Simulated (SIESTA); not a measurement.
Crystal: Mg2C.

```
Mg C
1.0
     4.48216    0.00000    0.00000
    -2.24108    3.88167    0.00000
     0.00000    0.00000    3.13451
Mg C
2 1
Direct
  0.33333 0.66667 0.94830
  0.66667 0.33333 0.05170
  0.00000 0.00000 0.50000
```

The cell was built by a generator and needn't be a form met in nature.

| Item | Value |
| --- | --- |
| Program | SIESTA 5.4.2 |
| Task | relaxation of cell and atoms |
| Functional | LDA |
| Potentials or basis | PseudoDojo 0.4 standard (LDA files) |
| Basis | DZP (energy shift 0.002 Ry) |
| Grid cutoff | 800 Ry |
| Energy shift | 0.002 Ry |
| k mesh | 5 × 5 × 7 |
| Occupations | fermi-dirac, width 0.05 eV |
| Spin | no spin polarisation |

At the start: pressure -7.6 GPa; volume 18.18 Å³/atom.

How do energy, volume and symmetry change on relaxing?

Over 23 steps the energy falls by 60.4 meV/atom and the volume is 14.99 Å³/atom (-17.6 %); space group P6/mmm (No. 191, to 0.05 Å).

The path:
```tsv
step	energy change (eV)	largest force (eV/Å)	pressure (GPa)	volume (Å³)
1	0.0000	0.7530	-7.64	54.53
2	-0.0415	0.8188	-7.56	54.19
3	0.2525	0.1704	-8.31	57.13
4	0.1324	0.3224	-7.59	55.16
5	-0.1264	0.0230	3.35	42.79
6	-0.1363	0.1231	-1.13	46.19
7	-0.1445	0.0544	1.14	44.31
8	-0.1436	0.0663	-0.04	45.24
9	-0.1354	0.0005	2.47	43.37
10	-0.1417	0.1311	0.61	44.73
11	-0.0982	0.0249	-2.60	48.04
12	-0.0808	0.0588	-2.08	47.66
13	-0.1386	0.0035	-0.60	45.72
14	-0.1606	0.0094	0.73	44.59
15	-0.1796	0.0041	-0.18	45.14
16	-0.1797	0.0040	-0.04	44.96
17	-0.1609	0.0014	0.11	45.08
18	-0.1784	0.0025	-0.05	44.97
19	-0.1704	0.0008	-0.01	45.11
20	-0.1813	0.0008	-0.05	44.99
21	-0.1810	0.0002	-0.01	44.97
22	-0.1811	0.0000	0.00	44.96
23	-0.1812	0.0000	0.00	44.96
```

Final structure:
```xyz
3
Lattice="4.3687 0.0000 0.0000 -2.1843 3.7834 0.0000 0.0000 0.0000 2.7203" Properties=species:S:1:pos:R:3 pbc="T T T"
Mg    0.0000    2.5223    2.7203
Mg    2.1844    1.2611    0.0000
C     0.0000    0.0000    1.3602
```

Caveat: semicore shells carry a single zeta, which can move pressures by several GPa and volumes by a few percent; the volume moved by over 15 %; the basis of atomic orbitals isn't converged, which shifts pressures, moduli and gaps.

The LDA cell relaxation behind this (3 atoms in its input) took 13 min on one thread of AMD EPYC 7B13 (Zen 3). Command: `siesta < Mg2C.fdf > Mg2C.out 2>&1`. The host was shared with other jobs.
